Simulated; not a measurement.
This script for the program, Python API starts 4 runs on CH₅BOS, SMILES CSBO. What input does the engine get in each?

`ch5bos.py`:
```python
"""CH5BOS at several levels of theory."""

from pathlib import Path

import dft as az
import numpy as np


def main() -> None:
    geometry = (
        az.Crystal.molecule()
        .atom("C", (-0.2641, 1.0918, -0.9488))
        .atom("S", (1.165, 0.148, -0.5798))
        .atom("B", (0.1969, -1.1049, 0.4544))
        .atom("O", (0.1406, -0.8758, 1.8986))
        .atom("H", (-1.055, 0.5108, -1.5223))
        .atom("H", (-0.7623, 1.5492, -0.0272))
        .atom("H", (0.0065, 1.993, -1.6013))
        .atom("H", (-0.1964, -2.0497, -0.0458))
        .atom("H", (0.8573, -1.3086, 2.3552))
    )

    calculation = geometry.calculation().basis(gaussian="def2-SVP")

    print("functional    E (Ha)        dipole (D)   HOMO (eV)  LUMO (eV)")
    for name in ["cam_b3lyp", "pbe", "b3lyp", "hse06"]:
        report = calculation.functional(name).forces().orbitals().run(threads=1, runs_dir="runs").report
        lines = Path(report["orbitals_path"]).read_text().splitlines()
        field_of = lambda key: [line.split("=")[1].strip() for line in lines if line.startswith(key)]
        orbitals = [(27.211386 * float(e), s, float(n)) for e, s, n in zip(field_of("Ene="), field_of("Spin="), field_of("Occup="))]
        homo = max(e for e, _, n in orbitals if n > 0.5)
        lumo = min(e for e, _, n in orbitals if n < 0.5)
        dipole = 4.803205 * np.linalg.norm(report["charge_distribution"]["dipole_moment_e_ang"])
        print(f"{name:10s} {report['free_energy_ev'] / 27.211386246:14.6f} {dipole:9.3f} {homo:11.3f} {lumo:10.3f}")


if __name__ == "__main__":
    main()
```

Run 1:
```yaml
crystal:
  periodic: [false, false, false]
  atoms:
    - { symbol: C, position_ang: [-0.2641, 1.0918, -0.9488] }
    - { symbol: S, position_ang: [1.165, 0.148, -0.5798] }
    - { symbol: B, position_ang: [0.1969, -1.1049, 0.4544] }
    - { symbol: O, position_ang: [0.1406, -0.8758, 1.8986] }
    - { symbol: H, position_ang: [-1.055, 0.5108, -1.5223] }
    - { symbol: H, position_ang: [-0.7623, 1.5492, -0.0272] }
    - { symbol: H, position_ang: [0.0065, 1.993, -1.6013] }
    - { symbol: H, position_ang: [-0.1964, -2.0497, -0.0458] }
    - { symbol: H, position_ang: [0.8573, -1.3086, 2.3552] }
basis:
  gaussian:
    orbitals: def2-SVP
hamiltonian:
  xc: cam_b3lyp
output:
  orbitals: {}
  forces: true
```

Run 2, against run 1:
```diff
-  xc: cam_b3lyp
+  xc: pbe
```

Run 3, against run 1:
```diff
-  xc: cam_b3lyp
+  xc: b3lyp
```

Run 4, against run 1:
```diff
-  xc: cam_b3lyp
+  xc: hse06
```

```console
$ python ch5bos.py
functional    E (Ha)        dipole (D)   HOMO (eV)  LUMO (eV)
cam_b3lyp     -539.100390     0.791      -7.608     -0.431
pbe           -538.807578     0.738      -5.048     -2.623
b3lyp         -539.183915     0.748      -6.038     -1.811
hse06         -538.842007     0.790      -5.930     -2.030
```

Reading the output:
- Total energies depend on the basis set; only differences at equal settings carry meaning.
- The geometry is a force-field or estimated start, not a minimum of this method, and the basis set is short of its limit. A lower total doesn't mark the better method: functionals have no common bound, and MP2 and coupled cluster aren't variational.
- b3lyp holds the VWN-RPA fit, as in Gaussian; the form of ORCA and Turbomole is b3lyp5.
- Levels such as HOMO and LUMO are orbital energies: with these approximate functionals they aren't the ionisation energy and electron affinity, and their gap isn't the fundamental gap.
- hse06 follows the composition of plane-wave codes, whose totals differ by tens of mHa, up to about 0.1 Ha, from the form usual in Gaussian-basis programs (wpbeh).
- Hardware and time: 6.6 s on 1 thread of Intel(R) Xeon(R) Processor @ 2.30GHz, on a shared host, peak memory 0.28 GiB.
